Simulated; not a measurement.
**Al₂ClH₇NO₄ radical (built from SMILES N.O.[OH][Al]([OH])[O][Al][Cl]): search for a transition state**

Wanted: the transition state of a ligand exchange through a proton shuttle (form Al1–N8, H7–O10, O2–H9 and break Al1–O2, H7–N8, H9–O10). The guess is relaxed with those distances held, a saddle search follows, and vibrations and two downhill relaxations check it.

Method: PBE0-D4, def2-SVP first, then def2-TZVP; program: unnamed code, Gaussian basis.

190 further runs of the same task are left out: 190 set aside as unsound or not needed.

### 1 Starting geometry

The guess: 15 atoms, charge 0, spin multiplicity 2.

Atoms are counted from 1 here; the program's logs count them from 0.

Bond lengths: Al1–O2 1.783 Å, Al1–Al3 2.706 Å, Al1–O4 1.764 Å, Al1–Cl6 2.037 Å, Al1–N8 1.947 Å, O2–Al3 1.774 Å, O2–H9 1.196 Å, Al3–O4 2.104 Å, Al3–O5 1.658 Å, O4–H11 0.958 Å, O5–H12 0.948 Å, H7–N8 1.282 Å, H7–O10 1.265 Å, N8–H13 1.015 Å, N8–H14 1.014 Å, H9–O10 1.259 Å, O10–H15 0.959 Å. Angles: O2–Al1–Al3 40.4°, O2–Al1–O4 90.1°, O2–Al1–Cl6 127.7°, O2–Al1–N8 96.0°, Al3–Al1–O4 51.0°, Al3–Al1–Cl6 131.8°, Al3–Al1–N8 119.2°, O4–Al1–Cl6 117.5°, O4–Al1–N8 116.3°, Cl6–Al1–N8 107.6°, Al1–O2–Al3 99.1°, Al1–O2–H9 107.7°, Al3–O2–H9 143.1°, Al1–Al3–O2 40.6°, Al1–Al3–O4 40.7°, Al1–Al3–O5 158.0°, O2–Al3–O4 80.2°, O2–Al3–O5 161.3° and more.

As a file:

```xyz
15
Al2ClH7NO4
Al   -1.08160    0.17790    0.44790
O    -0.15950   -0.46270   -0.93680
Al    0.18230    1.06330   -1.77540
O    -0.55710    1.81380    0.04550
O     0.78620    2.15280   -2.86930
Cl   -3.05570   -0.10250    0.86650
H     0.43840   -1.67200    1.08590
N    -0.05360   -0.74360    1.82030
H     0.33320   -1.49840   -0.59820
O     0.83580   -2.39610    0.12770
H    -0.68880    2.69820    0.38890
H     1.11860    2.79850   -3.47900
H     0.73890   -0.33210    2.30320
H    -0.62340   -1.20080    2.52410
H     1.78630   -2.29620    0.04870
```

Distances that are to change: Al1–N8 1.95 Å, H7–O10 1.27 Å, O2–H9 1.20 Å, Al1–O2 1.78 Å, H7–N8 1.28 Å, H9–O10 1.26 Å.

### 2 Relaxing the guess with the reacting distances held

Input file hold/in.yaml:

```yaml
crystal:
  periodic: [false, false, false]
  atoms:
    - {symbol: Al, position_ang: [-1.081600, 0.177900, 0.447900]}
    - {symbol: O, position_ang: [-0.159500, -0.462700, -0.936800]}
    - {symbol: Al, position_ang: [0.182300, 1.063300, -1.775400]}
    - {symbol: O, position_ang: [-0.557100, 1.813800, 0.045500]}
    - {symbol: O, position_ang: [0.786200, 2.152800, -2.869300]}
    - {symbol: Cl, position_ang: [-3.055700, -0.102500, 0.866500]}
    - {symbol: H, position_ang: [0.438400, -1.672000, 1.085900]}
    - {symbol: N, position_ang: [-0.053600, -0.743600, 1.820300]}
    - {symbol: H, position_ang: [0.333200, -1.498400, -0.598200]}
    - {symbol: O, position_ang: [0.835800, -2.396100, 0.127700]}
    - {symbol: H, position_ang: [-0.688800, 2.698200, 0.388900]}
    - {symbol: H, position_ang: [1.118600, 2.798500, -3.479000]}
    - {symbol: H, position_ang: [0.738900, -0.332100, 2.303200]}
    - {symbol: H, position_ang: [-0.623400, -1.200800, 2.524100]}
    - {symbol: H, position_ang: [1.786300, -2.296200, 0.048700]}
basis:
  gaussian: {orbitals: def2-SVP}
magnetization: {spin_polarized: true, initial_magnetization: 1}
hamiltonian: {xc: pbe0, dispersion: d4}
relax: {f_tol: 0.04, max_steps: 150, escape_saddle: false, constraints: [{distance: [0, 7]}, {distance: [6, 9]}, {distance: [1, 8]}, {distance: [0, 1]}, {distance: [6, 7]}, {distance: [8, 9]}]}
```

Launch:

```bash
> dft run in.yaml --threads 4 --pin off --events-out ev --progress --plain --max-ram 66560MiB --backend cuda --devices 0, --max-vram 37GiB
```

Further steps of the session: A starting Hessian; Saddle search in the small basis; Saddle search in triple zeta; Checking the order of the point; Relaxing after a step of 0.30 Å one way along the mode; Relaxing after a step of 0.30 Å the other way along the mode.

Before running it: what results should come out? Wanted: imaginary mode; barrier from the start side; barrier from the end side; energy of the step; pairs that change; zero-point energy at the saddle.

As calculated:

| quantity | value |
| --- | --- |
| imaginary mode | 777i cm⁻¹ |
| barrier from the start side | 37.9 kJ/mol |
| barrier from the end side | 29.7 kJ/mol |
| energy of the step | +8.2 kJ/mol |
| pairs that change | O2–H9 formed, H7–O10 formed, H7–N8 broken, H9–O10 broken |
| zero-point energy at the saddle | 2.573 eV |

In words: One imaginary mode, 777i cm⁻¹, makes this a first-order saddle. It joins the planned start and end. At PBE0-D4/def2-TZVP the electronic barrier is 37.9 kJ/mol, about 15 kT at 298 K, and the step runs 8.2 kJ/mol uphill. A step off the saddle overshot and began above it in energy, so the link to its end is likely but not proven. The ends are the nearest minima, not always the lowest complexes.

Timing: 197 of the runs behind this (inputs of 3 to 15 atoms) took 0.15 s to 3.7 min of wall time each (median 2.9 s), on 4 threads of AMD EPYC 7R13, plus one NVIDIA H100 GPU for 67 of the runs. Of these: PBE0-D4/def2-TZVPP (9 runs, 3 to 15 atoms), 0.2 to 14 s each on 4 threads, plus one NVIDIA H100 GPU for 3 of the runs; PBE0-D4/def2-SVP (5 runs, 15 atoms), 4.1 s to 1.8 min each on 4 threads, plus one NVIDIA H100 GPU for 2 of the runs; PBE0-D4/def2-TZVP relaxation (6 runs, 3 to 8 atoms), 0.55 to 45 s each on 4 threads, plus one NVIDIA H100 GPU for one of the runs; PBE0-D4/def2-TZVP vibrational analysis (9 runs, 3 to 15 atoms), 0.6 s to 3.7 min each on 4 threads, plus one NVIDIA H100 GPU for 4 of the runs; PBE0-D4/def2-TZVP (2 runs, 15 atoms), 38 to 42 s each on one NVIDIA H100 GPU, with 4 threads. Each time covers all that its run computed. The hosts and some GPUs were shared, so the times are rough. The program was a development build.
